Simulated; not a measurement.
# Al5BAs6: one candidate of a structure search, part 2 of 3

The task: take a trial cell of Al5BAs6 to zero force and stress.

DFT PBE, scalar-relativistic, plane waves, PAW.

### 3 Rough relaxation on the coarse mesh

input.yaml: that of step 2 with these lines changed.

```diff
@@ -31 +31,6 @@
   eigenvalues: true
+relax:
+  adjacent_minimum: "off"
+  f_tol: 0.04
+  max_steps: 70
+  cell: { stress_tol: 0.4 }
```

Started as:

```bash
$ dft run input.yaml --threads 1 --pin off --max-ram 2560MiB --backend cpu --events-out ev --progress --plain --runs-dir out
```

The log of the run:

```text
Warning: RAYON_NUM_THREADS=1 ignored (pool sized by the plan → 1); use --threads N
Engine: dft, x86_64-unknown-linux-gnu
Pseudopotentials: kind: paw
Pseudopotential: Al, paw, valence charge 3, recommended cutoff 420 eV (normal), Al.paw
Pseudopotential: B, paw, valence charge 3, recommended cutoff 420 eV (normal), B.paw
Pseudopotential: As, paw, valence charge 15, recommended cutoff 420 eV (normal), As.paw
Functional definition: PBE
  parameter kappa = 0.804
  parameter beta = 0.06672455060314922
  exchange = pbe_x(kappa = kappa, mu = beta*pi^2/3)
  correlation = pbe_c(beta = beta)
Crystal: 12 atoms, lattice volume = 229.037 Å³
Basis set: ecut = 420 eV, 4437 PW (Γ), exchange–correlation on 54×54×216 points (8 copies of the dense FFT grid, shifted against one another)
Bands: 66, of which v1, the nominal top of the filled ones, is band 54 counted from 1 (53 counted from 0)
Symmetry: 8 space group operations
Space group: P-4m2 (ITA 115), of the structure as read, at distance tolerance 6.1e-5 Å
k-points: 6 of 16
Non-local potential: Al, projectors of the file, l = 0: 2, l = 1: 2, l = 2: 1
Non-local potential: B, projectors of the file, l = 0: 2, l = 1: 2, l = 2: 1
Non-local potential: As, projectors of the file, l = 0: 2, l = 1: 2, l = 2: 3, l = 3: 1
PAW form: soft (Blöchl's): semilocal exchange-correlation on the pseudo side does not see the compensation charge
PAW one-centre angular grid: Al, 110 points (default); XC on 64 Gauss nodes
PAW one-centre angular grid: B, 110 points (default); XC on 64 Gauss nodes
PAW one-centre angular grid: As, 590 points (default); XC on 64 Gauss nodes
Initial density: superposition of atomic densities (neutral atoms: chi_scale 0, normalization atom), corrected by the library's trained network
Initial wavefunctions: pseudopotential atomic-orbital guess
Functional: x = pbe(κ = 0.804, μ = 0.2195149727645171), c = pbe(β = 0.06672455060314922)
SCF iter   1: F=—  HF=-31981.339040 eV  |F-HF|=—  |Δ(HF+E_count)|=         —  Δρ=1.30e-3  dr2=6.52e-3  ethr=1.77e-3  ⟨swp⟩=6.7  Hψ=1564  notcnv=0
preconditioner: auto → Resta (q_TF=auto, 2.407 Å⁻¹)  ε∞=4.6  [insulator: Δε(μ)=1.053 eV  Ē_g=9.012 eV  σ=0.100 eV  W_gap=1.00  n_scr=60 (ndim 8)  ℏωp=17.0 eV  f_vac=0.003  D(μ)=0.00/eV (n_scr^D=0)  ε∞_Penn≈4.6]
SCF iter   2: F=—  HF=-31981.336242 eV  |F-HF|=—  |Δ(HF+E_count)|=   2.80e-3  Δρ=7.93e-4  dr2=1.96e-3  ethr=6.04e-6  ⟨swp⟩=2.2  Hψ=604  notcnv=0
SCF iter   3: F=—  HF=-31981.336486 eV  |F-HF|=—  |Δ(HF+E_count)|=   2.44e-4  Δρ=2.34e-4  dr2=1.86e-4  ethr=1.82e-6  ⟨swp⟩=2.0  Hψ=686  notcnv=0
SCF iter   4: F=—  HF=-31981.336270 eV  |F-HF|=—  |Δ(HF+E_count)|=   2.17e-4  Δρ=1.19e-4  dr2=5.49e-5  ethr=1.72e-7  ⟨swp⟩=2.0  Hψ=686  notcnv=0
SCF iter   5: F=—  HF=-31981.336274 eV  |F-HF|=—  |Δ(HF+E_count)|=   4.26e-6  Δρ=4.06e-5  dr2=1.04e-5  ethr=5.09e-8  ⟨swp⟩=2.0  Hψ=662  notcnv=0
SCF iter   6: F=—  HF=-31981.336275 eV  |F-HF|=—  |Δ(HF+E_count)|=   1.49e-6  Δρ=1.70e-5  dr2=2.22e-6  ethr=9.65e-9  ⟨swp⟩=2.0  Hψ=626  notcnv=0
SCF iter   7: F=—  HF=-31981.336276 eV  |F-HF|=—  |Δ(HF+E_count)|=   4.55e-7  Δρ=5.15e-6  dr2=1.30e-7  ethr=2.05e-9  ⟨swp⟩=2.0  Hψ=481  notcnv=0
SCF iter   8: F=-31981.336276 eV  HF=-31981.336276 eV  |F-HF|=7.64e-11  |Δ(HF+E_count)|=   8.54e-8  Δρ=1.73e-6  dr2=1.22e-8  ethr=9.26e-11  ⟨swp⟩=9.0  Hψ=1482  notcnv=0
SCF 1 converged in 8 iterations: F = -31981.336276 eV  dr2 = 1.22e-8
relax step   1: F+E_penalty+E_count = -31981.33627582 eV  Δ(F+E_penalty+E_count) = +0.000e0 eV  max|allowed force component| = 3.249e0 eV/Å  Δτ_max = 0.0000 Å  P = +14.922 GPa  Ω = 229.037 Å³  (8 SCF iters, dr2 threshold 1.00e-7 eV, accepted)
Crystal: 12 atoms, lattice volume = 247.295 Å³
Basis set: ecut = 420 eV, 4863 PW (Γ), exchange–correlation on 54×54×216 points (8 copies of the dense FFT grid, shifted against one another)
Initial density: handed on by an earlier stage of this run
Initial wavefunctions: those handed on with the density
iter 1 solved again at ethr=2.08e-4 eV; its pass at ethr=3.10e-3 eV (dr2=2.24e-1 eV) is discarded
SCF iter   1: F=—  HF=-31983.281798 eV  |F-HF|=—  |Δ(HF+E_count)|=         —  Δρ=9.79e-3  dr2=2.26e-1  ethr=2.08e-4  ⟨swp⟩=1.2  Hψ=1979  notcnv=0
preconditioner: auto → Resta (q_TF=auto, 2.376 Å⁻¹)  ε∞=4.6  [insulator: Δε(μ)=0.995 eV  Ē_g=8.675 eV  σ=0.100 eV  W_gap=1.00  n_scr=60 (ndim 8)  ℏωp=16.4 eV  f_vac=0.013  D(μ)=0.00/eV (n_scr^D=0)  ε∞_Penn≈4.6]
SCF iter   2: F=—  HF=-31983.257715 eV  |F-HF|=—  |Δ(HF+E_count)|=   2.41e-2  Δρ=5.22e-3  dr2=5.04e-2  ethr=2.08e-4  ⟨swp⟩=2.5  Hψ=475  notcnv=0
SCF iter   3: F=—  HF=-31983.258119 eV  |F-HF|=—  |Δ(HF+E_count)|=   4.03e-4  Δρ=1.59e-3  dr2=8.71e-3  ethr=4.67e-5  ⟨swp⟩=1.7  Hψ=656  notcnv=0
SCF iter   4: F=—  HF=-31983.258891 eV  |F-HF|=—  |Δ(HF+E_count)|=   7.73e-4  Δρ=3.41e-4  dr2=4.03e-4  ethr=8.07e-6  ⟨swp⟩=2.0  Hψ=684  notcnv=0
SCF iter   5: F=—  HF=-31983.259212 eV  |F-HF|=—  |Δ(HF+E_count)|=   3.21e-4  Δρ=1.51e-4  dr2=7.57e-5  ethr=3.73e-7  ⟨swp⟩=2.0  Hψ=684  notcnv=0
SCF iter   6: F=—  HF=-31983.259256 eV  |F-HF|=—  |Δ(HF+E_count)|=   4.38e-5  Δρ=5.70e-5  dr2=9.78e-6  ethr=7.01e-8  ⟨swp⟩=2.0  Hψ=684  notcnv=0
SCF iter   7: F=-31983.259270 eV  HF=-31983.259270 eV  |F-HF|=3.31e-7  |Δ(HF+E_count)|=   1.40e-5  Δρ=1.15e-5  dr2=3.81e-7  ethr=1.11e-9  ⟨swp⟩=8.5  Hψ=2001  notcnv=0
SCF 2 converged in 7 iterations: F = -31983.259270 eV  dr2 = 3.81e-7
relax step   2: F+E_penalty+E_count = -31983.25927044 eV  Δ(F+E_penalty+E_count) = -1.923e0 eV  max|allowed force component| = 6.475e-1 eV/Å  Δτ_max = 0.1947 Å  P = +5.161 GPa  Ω = 247.295 Å³  energy of the carried Pulay correction = -4.780e-3 eV  (7 SCF iters, dr2 threshold 1.20e-6 eV, accepted)
Crystal: 12 atoms, lattice volume = 258.891 Å³
Basis set: ecut = 420 eV, 5105 PW (Γ), exchange–correlation on 54×54×216 points (8 copies of the dense FFT grid, shifted against one another)
iter 1 solved again at ethr=1.30e-4 eV; its pass at ethr=3.10e-3 eV (dr2=1.40e-1 eV) is discarded
SCF iter   1: F=—  HF=-31983.599099 eV  |F-HF|=—  |Δ(HF+E_count)|=         —  Δρ=7.22e-3  dr2=1.41e-1  ethr=1.30e-4  ⟨swp⟩=2.3  Hψ=2199  notcnv=0
preconditioner: auto → Resta (q_TF=auto, 2.358 Å⁻¹)  ε∞=4.6  [insulator: Δε(μ)=0.887 eV  Ē_g=8.445 eV  σ=0.100 eV  W_gap=1.00  n_scr=60 (ndim 8)  ℏωp=16.0 eV  f_vac=0.013  D(μ)=0.00/eV (n_scr^D=0)  ε∞_Penn≈4.6]
SCF iter   2: F=—  HF=-31983.587579 eV  |F-HF|=—  |Δ(HF+E_count)|=   1.15e-2  Δρ=3.92e-3  dr2=3.15e-2  ethr=1.30e-4  ⟨swp⟩=1.5  Hψ=405  notcnv=0
SCF iter   3: F=—  HF=-31983.587644 eV  |F-HF|=—  |Δ(HF+E_count)|=   6.46e-5  Δρ=1.26e-3  dr2=5.73e-3  ethr=2.92e-5  ⟨swp⟩=2.0  Hψ=661  notcnv=0
SCF iter   4: F=—  HF=-31983.587743 eV  |F-HF|=—  |Δ(HF+E_count)|=   9.85e-5  Δρ=2.34e-4  dr2=1.61e-4  ethr=5.31e-6  ⟨swp⟩=2.2  Hψ=763  notcnv=0  defer=1
SCF iter   5: F=—  HF=-31983.587821 eV  |F-HF|=—  |Δ(HF+E_count)|=   7.89e-5  Δρ=1.24e-4  dr2=4.13e-5  ethr=1.49e-7  ⟨swp⟩=2.0  Hψ=700  notcnv=0  defer=1
SCF iter   6: F=—  HF=-31983.587871 eV  |F-HF|=—  |Δ(HF+E_count)|=   5.00e-5  Δρ=4.03e-5  dr2=5.96e-6  ethr=3.83e-8  ⟨swp⟩=2.0  Hψ=683  notcnv=0  defer=1
SCF iter   7: F=-31983.587879 eV  HF=-31983.587879 eV  |F-HF|=2.78e-7  |Δ(HF+E_count)|=   7.58e-6  Δρ=1.03e-5  dr2=4.85e-7  ethr=1.11e-9  ⟨swp⟩=11.0  Hψ=1967  notcnv=0
SCF 3 converged in 7 iterations: F = -31983.587879 eV  dr2 = 4.85e-7
relax step   3: F+E_penalty+E_count = -31983.58787928 eV  Δ(F+E_penalty+E_count) = -3.286e-1 eV  max|allowed force component| = 7.131e-2 eV/Å  Δτ_max = 0.0942 Å  P = +0.853 GPa  Ω = 258.891 Å³  energy of the carried Pulay correction = -7.631e-3 eV  (7 SCF iters, dr2 threshold 1.20e-6 eV, accepted)
Crystal: 12 atoms, lattice volume = 261.123 Å³
Basis set: ecut = 420 eV, 5129 PW (Γ), exchange–correlation on 54×54×216 points (8 copies of the dense FFT grid, shifted against one another)
iter 1 solved again at ethr=6.76e-6 eV; its pass at ethr=3.10e-3 eV (dr2=7.30e-3 eV) is discarded
SCF iter   1: F=—  HF=-31983.610123 eV  |F-HF|=—  |Δ(HF+E_count)|=         —  Δρ=1.54e-3  dr2=7.30e-3  ethr=6.76e-6  ⟨swp⟩=3.0  Hψ=2266  notcnv=0
preconditioner: auto → Resta (q_TF=auto, 2.355 Å⁻¹)  ε∞=4.6  [insulator: Δε(μ)=0.849 eV  Ē_g=8.424 eV  σ=0.100 eV  W_gap=1.00  n_scr=60 (ndim 8)  ℏωp=15.9 eV  f_vac=0.007  D(μ)=0.00/eV (n_scr^D=0)  ε∞_Penn≈4.6]
SCF iter   2: F=—  HF=-31983.609578 eV  |F-HF|=—  |Δ(HF+E_count)|=   5.44e-4  Δρ=8.49e-4  dr2=1.72e-3  ethr=6.76e-6  ⟨swp⟩=1.8  Hψ=407  notcnv=0
SCF iter   3: F=—  HF=-31983.609659 eV  |F-HF|=—  |Δ(HF+E_count)|=   8.10e-5  Δρ=2.35e-4  dr2=1.96e-4  ethr=1.59e-6  ⟨swp⟩=2.0  Hψ=478  notcnv=0
SCF iter   4: F=—  HF=-31983.609694 eV  |F-HF|=—  |Δ(HF+E_count)|=   3.48e-5  Δρ=5.41e-5  dr2=1.18e-5  ethr=1.82e-7  ⟨swp⟩=2.0  Hψ=720  notcnv=0
SCF iter   5: F=—  HF=-31983.609695 eV  |F-HF|=—  |Δ(HF+E_count)|=   1.35e-6  Δρ=2.46e-5  dr2=1.60e-6  ethr=1.10e-8  ⟨swp⟩=2.0  Hψ=720  notcnv=0
SCF iter   6: F=-31983.609698 eV  HF=-31983.609698 eV  |F-HF|=2.02e-8  |Δ(HF+E_count)|=   2.22e-6  Δρ=7.22e-6  dr2=2.38e-7  ethr=1.11e-9  ⟨swp⟩=15.7  Hψ=1772  notcnv=0
SCF 4 converged in 6 iterations: F = -31983.609698 eV  dr2 = 2.38e-7
relax step   4: F+E_penalty+E_count = -31983.60969764 eV  Δ(F+E_penalty+E_count) = -2.182e-2 eV  max|allowed force component| = 4.343e-2 eV/Å  Δτ_max = 0.0204 Å  P = +0.237 GPa  Ω = 261.123 Å³  energy of the carried Pulay correction = -8.164e-3 eV  (6 SCF iters, dr2 threshold 1.20e-6 eV, accepted)
Crystal: 12 atoms, lattice volume = 261.987 Å³
Basis set: ecut = 420 eV, 5137 PW (Γ), exchange–correlation on 54×54×216 points (8 copies of the dense FFT grid, shifted against one another)
iter 1 solved again at ethr=2.61e-7 eV; its pass at ethr=3.10e-3 eV (dr2=2.82e-4 eV) is discarded
SCF iter   1: F=—  HF=-31983.610510 eV  |F-HF|=—  |Δ(HF+E_count)|=         —  Δρ=3.68e-4  dr2=2.73e-4  ethr=2.61e-7  ⟨swp⟩=2.7  Hψ=1849  notcnv=0
preconditioner: auto → Resta (q_TF=auto, 2.354 Å⁻¹)  ε∞=4.6  [insulator: Δε(μ)=0.869 eV  Ē_g=8.411 eV  σ=0.100 eV  W_gap=1.00  n_scr=60 (ndim 8)  ℏωp=15.9 eV  f_vac=0.006  D(μ)=0.00/eV (n_scr^D=0)  ε∞_Penn≈4.6]
SCF iter   2: F=—  HF=-31983.610487 eV  |F-HF|=—  |Δ(HF+E_count)|=   2.30e-5  Δρ=2.14e-4  dr2=1.01e-4  ethr=2.53e-7  ⟨swp⟩=1.0  Hψ=396  notcnv=0
SCF iter   3: F=—  HF=-31983.610483 eV  |F-HF|=—  |Δ(HF+E_count)|=   3.74e-6  Δρ=2.79e-5  dr2=2.56e-6  ethr=9.38e-8  ⟨swp⟩=2.0  Hψ=540  notcnv=0
SCF iter   4: F=—  HF=-31983.610484 eV  |F-HF|=—  |Δ(HF+E_count)|=   8.77e-7  Δρ=1.30e-5  dr2=4.46e-7  ethr=2.37e-9  ⟨swp⟩=2.0  Hψ=720  notcnv=0
SCF iter   5: F=-31983.610484 eV  HF=-31983.610484 eV  |F-HF|=3.79e-8  |Δ(HF+E_count)|=   4.48e-7  Δρ=4.53e-6  dr2=9.01e-8  ethr=1.09e-10  ⟨swp⟩=7.7  Hψ=1720  notcnv=0
SCF 5 converged in 5 iterations: F = -31983.610484 eV  dr2 = 9.01e-8
relax step   5: F+E_penalty+E_count = -31983.61048426 eV  Δ(F+E_penalty+E_count) = -7.866e-4 eV  max|allowed force component| = 8.252e-3 eV/Å  Δτ_max = 0.0055 Å  P = -0.002 GPa  Ω = 261.987 Å³  energy of the carried Pulay correction = -8.370e-3 eV  (5 SCF iters, dr2 threshold 1.18e-7 eV, accepted)
Basis set: ecut = 420 eV, 5137 PW (Γ), exchange–correlation on 54×54×240 points (8 copies of the dense FFT grid, shifted against one another)
Initial wavefunctions: pseudopotential atomic-orbital guess (no wavefunctions were taken with the density)
iter 1 solved again at ethr=9.38e-8 eV; its pass at ethr=3.10e-3 eV (dr2=1.01e-4 eV) is discarded
SCF iter   1: F=—  HF=-31983.625074 eV  |F-HF|=—  |Δ(HF+E_count)|=         —  Δρ=1.54e-4  dr2=7.27e-6  ethr=9.38e-8  ⟨swp⟩=2.8  Hψ=2415  notcnv=0
preconditioner: auto → Resta (q_TF=auto, 2.354 Å⁻¹)  ε∞=4.6  [insulator: Δε(μ)=0.871 eV  Ē_g=8.412 eV  σ=0.100 eV  W_gap=1.00  n_scr=60 (ndim 8)  ℏωp=15.9 eV  f_vac=0.006  D(μ)=0.00/eV (n_scr^D=0)  ε∞_Penn≈4.6]
SCF iter   2: F=—  HF=-31983.625338 eV  |F-HF|=—  |Δ(HF+E_count)|=   2.64e-4  Δρ=8.32e-5  dr2=2.32e-6  ethr=6.73e-9  ⟨swp⟩=2.0  Hψ=720  notcnv=0
SCF iter   3: F=—  HF=-31983.625399 eV  |F-HF|=—  |Δ(HF+E_count)|=   6.07e-5  Δρ=2.71e-5  dr2=2.51e-7  ethr=2.15e-9  ⟨swp⟩=2.0  Hψ=540  notcnv=0
SCF iter   4: F=-31983.625405 eV  HF=-31983.625405 eV  |F-HF|=2.14e-8  |Δ(HF+E_count)|=   6.12e-6  Δρ=1.91e-6  dr2=5.44e-9  ethr=7.11e-12  ⟨swp⟩=4.5  Hψ=1721  notcnv=0
SCF 6 converged in 4 iterations: F = -31983.625405 eV  dr2 = 5.44e-9
relax step   6: F+E_penalty+E_count = -31983.62540529 eV  Δ(F+E_penalty+E_count) = -1.492e-2 eV  max|allowed force component| = 7.967e-3 eV/Å  Δτ_max = 0.0000 Å  P = +0.071 GPa  Ω = 261.987 Å³  stress off target by 8.17e-2 GPa  SCF on the basis re-selected at this cell (its energy is not comparable with the rows above)  (4 SCF iters)
basis re-selected at this cell: Δ(F+E_penalty+E_count) = -1.492e-2 eV, ΔP = +0.073 GPa vs the last step (what re-selecting the basis moved, of the pressure what is left beyond the Pulay correction that the steps carried, after the strain that the cell walked since its last selection, with what the two solves' SCF thresholds leave and, on support functions, any second-order correction that the steps lacked; it is no measure of the basis error at this ecutwfc). The dense FFT grid was sized anew with the basis: this SCF ran on 27×27×120 points, the steps before it on 27×27×108, so part of this shift can come from that change (see relax.cell in the input reference). This SCF's stress stands 8.17e-2 GPa from its target on what of the cell is left free (relax.cell.stress_tol is 4.00e-1 GPa) and its largest allowed force component is 7.97e-3 eV/Å (relax.f_tol is 4.00e-2 eV/Å): within both
SCF converged after 4 iterations
Free energy (F): -31983.625405 eV
Harris-Foulkes:  -31983.625405 eV  (|F-HF|=2.14e-8)
Internal energy: -31983.625405 eV  (E = F + TS)
E sigma→0 (E₀):  -31983.625405 eV
Fermi energy:    7.121667 eV
--- Per-component energies (eV) ---
  E_band       = -1595.965831
  E_kinetic    = 776.800723
  E_local      = -12754.294485  (includes V_loc(G=0)·N_el)
  E_nonlocal   = -3957.653592
  E_hartree    = 6814.511514
  E_xc         = -703.150342
  E_vxc        = -654.850274  (∫ρ·V_xc dr)
  E_paw        = -13430.359216  (= ΣΔE_a)
  E_vpaw       = 1365.012308  (= ΣTr[D̂ρ^β])
  E_aug_tail   = 0.000034  (compensation charges beyond the density's cutoff)
  E_ewald      = -8729.480042
  E_smearing   = -0.000000  (= −TS)
  E_closure    = -0.000000  (closes the sum)
  Σ components = -31983.625405   (vs F -31983.625405, Δ=0.00e0)
--- Forces (eV/Å), atoms counted from 1 ---
  atom   1  Al    -0.00000000     0.00000000     0.00796722
  atom   2  Al    -0.00000000     0.00000000    -0.00796722
  atom   3  Al    -0.00000000     0.00000000     0.00339061
  atom   4  Al    -0.00000000     0.00000000    -0.00000000
  atom   5  Al    -0.00000000     0.00000000    -0.00339061
  atom   6  B     -0.00000000     0.00000000    -0.00000000
  atom   7  As     0.00000000    -0.00000000     0.00029041
  atom   8  As     0.00000000    -0.00000000    -0.00029041
  atom   9  As     0.00000000    -0.00000000     0.00067441
  atom  10  As     0.00000000    -0.00000000     0.00010736
  atom  11  As     0.00000000    -0.00000000    -0.00010736
  atom  12  As     0.00000000    -0.00000000    -0.00067441
  max |Σ_I F_I| component: 8.90e-16 eV/Å
--- Stress (GPa, compression-positive) ---
        0.066278       0.000000       0.000000
        0.000000       0.066278      -0.000000
        0.000000      -0.000000       0.081733
  P = ⅓ Tr σ = 0.0714 GPa (0.714 kbar)
--- Band table (eV; the first three rows and the last of 6) ---
  k-point 0: bands = ["-28.2762", "-28.2758", "-28.2755", "-28.2755", "-28.2377", "-28.2377", "-28.2374", "-28.2349", "-28.2249", "-28.2244", "-27.8760", "-27.8760", "-27.8757", "-27.8757", "-27.8731", "-27.8731", "-27.8723", "-27.8723", "-27.8705", "-27.8705", "-27.8671", "-27.8669", "-27.8648", "-27.8648", "-27.8630", "-27.8627", "-27.8534", "-27.8534", "-27.8519", "-27.8515", "-5.7786", "-5.1974", "-5.0038", "-4.2481", "-4.0384", "-3.3674", "0.8249", "1.9704", "2.1138", "3.6358", "3.6358", "4.2869", "4.5642", "4.6778", "4.6778", "4.9254", "4.9254", "5.6569", "5.6569", "5.9769", "5.9769", "6.5902", "6.6824", "6.6824", "7.5532", "7.6275", "8.3090", "8.7111", "8.9110", "9.3848", "9.4625", "9.7549", "9.9465", "10.5185", "10.5570", "10.5570"]
  k-point 1: bands = ["-28.2763", "-28.2755", "-28.2754", "-28.2750", "-28.2385", "-28.2379", "-28.2367", "-28.2351", "-28.2246", "-28.2238", "-27.8762", "-27.8760", "-27.8759", "-27.8757", "-27.8733", "-27.8730", "-27.8727", "-27.8724", "-27.8702", "-27.8702", "-27.8669", "-27.8667", "-27.8641", "-27.8641", "-27.8623", "-27.8620", "-27.8536", "-27.8536", "-27.8520", "-27.8517", "-5.3511", "-4.8142", "-4.6463", "-4.0283", "-3.8763", "-3.4299", "0.8413", "1.3398", "1.5271", "2.4546", "2.7403", "3.0699", "3.9474", "3.9722", "4.1198", "4.2531", "5.0255", "5.2410", "5.3742", "5.7992", "5.8564", "6.0524", "6.1098", "6.4690", "7.8279", "9.0449", "9.2379", "9.3260", "9.4891", "10.0185", "10.1978", "10.8017", "10.8891", "11.0503", "11.3986", "11.4462"]
  k-point 2: bands = ["-28.2764", "-28.2755", "-28.2752", "-28.2742", "-28.2389", "-28.2382", "-28.2364", "-28.2353", "-28.2244", "-28.2230", "-27.8765", "-27.8762", "-27.8760", "-27.8756", "-27.8734", "-27.8732", "-27.8728", "-27.8726", "-27.8701", "-27.8700", "-27.8667", "-27.8666", "-27.8634", "-27.8633", "-27.8614", "-27.8614", "-27.8538", "-27.8538", "-27.8521", "-27.8521", "-4.4165", "-4.1714", "-4.0034", "-3.9956", "-3.9737", "-3.9698", "0.3843", "0.9424", "1.1050", "1.1354", "1.7243", "2.0413", "3.4195", "3.6163", "4.4676", "4.8929", "4.9484", "5.2103", "5.3563", "5.7872", "5.8060", "5.8339", "5.8345", "5.8703", "7.7943", "9.1214", "9.1934", "9.4247", "9.8777", "10.1960", "10.8030", "10.8900", "11.0399", "11.1181", "11.1459", "11.5608"]
  k-point 5: bands = ["-28.2784", "-28.2741", "-28.2741", "-28.2729", "-28.2401", "-28.2370", "-28.2370", "-28.2362", "-28.2227", "-28.2227", "-27.8765", "-27.8765", "-27.8763", "-27.8763", "-27.8737", "-27.8736", "-27.8726", "-27.8723", "-27.8695", "-27.8695", "-27.8661", "-27.8661", "-27.8621", "-27.8621", "-27.8602", "-27.8602", "-27.8542", "-27.8542", "-27.8525", "-27.8525", "-3.5357", "-3.5357", "-3.3544", "-3.3544", "-3.3433", "-3.3433", "-0.6448", "1.1053", "1.2343", "1.3458", "1.3716", "1.4888", "3.3884", "3.4245", "3.5291", "3.5660", "3.5660", "3.6145", "3.8006", "3.8006", "4.1658", "4.2265", "4.2265", "4.4184", "7.9801", "7.9801", "8.6954", "8.7427", "9.4806", "9.4806", "10.1266", "10.1266", "10.3124", "10.6017", "10.6041", "10.6845"]
--- Relaxed structure (5 steps of the walk, 5 accepted, 1 SCFs on fresh bases) ---
  F+E_penalty+E_count = -31983.62540529 eV   max|allowed force component| = 7.967e-3 eV/Å   (the final SCF, on the basis selected at the relaxed cell)
  cell:  # Å, volume = 261.9869 Å³
    - [3.944677881287435, -1.9034802891769712e-33, 8.514912200655276e-18]
    - [-1.4276102168827284e-33, 3.944677881287435, -4.818184481979209e-33]
    - [3.6125712978890144e-17, -2.0441825537781626e-32, 16.83668157060802]
  atoms:
    - { symbol: Al, position: [-1.55016171378713e-18, -9.108843384366512e-34, 0.8464974100638892] }
    - { symbol: Al, position: [1.5501617137871239e-18, 4.140383356530236e-34, 0.1535025899361106] }
    - { symbol: Al, position: [0.49999999999999994, 0.49999999999999994, 0.3265891333852663] }
    - { symbol: Al, position: [-4.622231866529366e-33, -2.949226913959228e-33, 0.4999999999999999] }
    - { symbol: Al, position: [0.49999999999999994, 0.49999999999999994, 0.6734108666147335] }
    - { symbol: B, position: [0.49999999999999994, 0.49999999999999994, 1.2170914855631336e-19] }
    - { symbol: As, position: [0.49999999999999994, 6.369820548507677e-36, 0.9341275044759574] }
    - { symbol: As, position: [2.0561343416356347e-18, 0.49999999999999994, 0.06587249552404234] }
    - { symbol: As, position: [0.49999999999999994, 3.267717941384631e-33, 0.2399625973078192] }
    - { symbol: As, position: [3.9861863522816394e-19, 0.49999999999999994, 0.4132815730888641] }
    - { symbol: As, position: [0.49999999999999994, -6.051329521082652e-34, 0.5867184269111355] }
    - { symbol: As, position: [-1.1819737713358491e-18, 0.49999999999999994, 0.7600374026921807] }
```

It took 49 s on 1 thread of Intel Xeon Platinum 8488C (Sapphire Rapids), shared host; peak memory 0.54 GiB.

Step by step:

```csv
step,E - E(step 1) (eV/cell),largest force component (eV/Å),pressure (GPa),volume (Å³)
1,0.0000,3.2495,14.92,229.04
2,-1.9230,0.6475,5.16,247.29
3,-2.2516,0.0713,0.85,258.89
4,-2.2734,0.0434,0.24,261.12
5,-2.2742,0.0083,0.00,261.99
6,-2.2891,0.0080,0.07,261.99
```

Step 1 is the start. Step 6 repeats the geometry before it on a plane-wave basis chosen anew for that cell, so its energy need not be comparable with the rows above.

|  | before | after | change |
| --- | --- | --- | --- |
| a (Å) | 3.779 | 3.945 | +4.4 % |
| b (Å) | 3.779 | 3.945 | +4.4 % |
| c (Å) | 16.035 | 16.837 | +5.0 % |
| volume (Å³/atom) | 19.09 | 21.83 | +14.4 % |
| shortest distance (Å) | 2.314 | 2.263 | -2.2 % |
| space group (0.01 Å) | P-4m2 | P-4m2 | same |

Forces and stress were held to the start's 8 operations: a distortion of lower symmetry was not tested.

(Continued in part 3 of 3.)
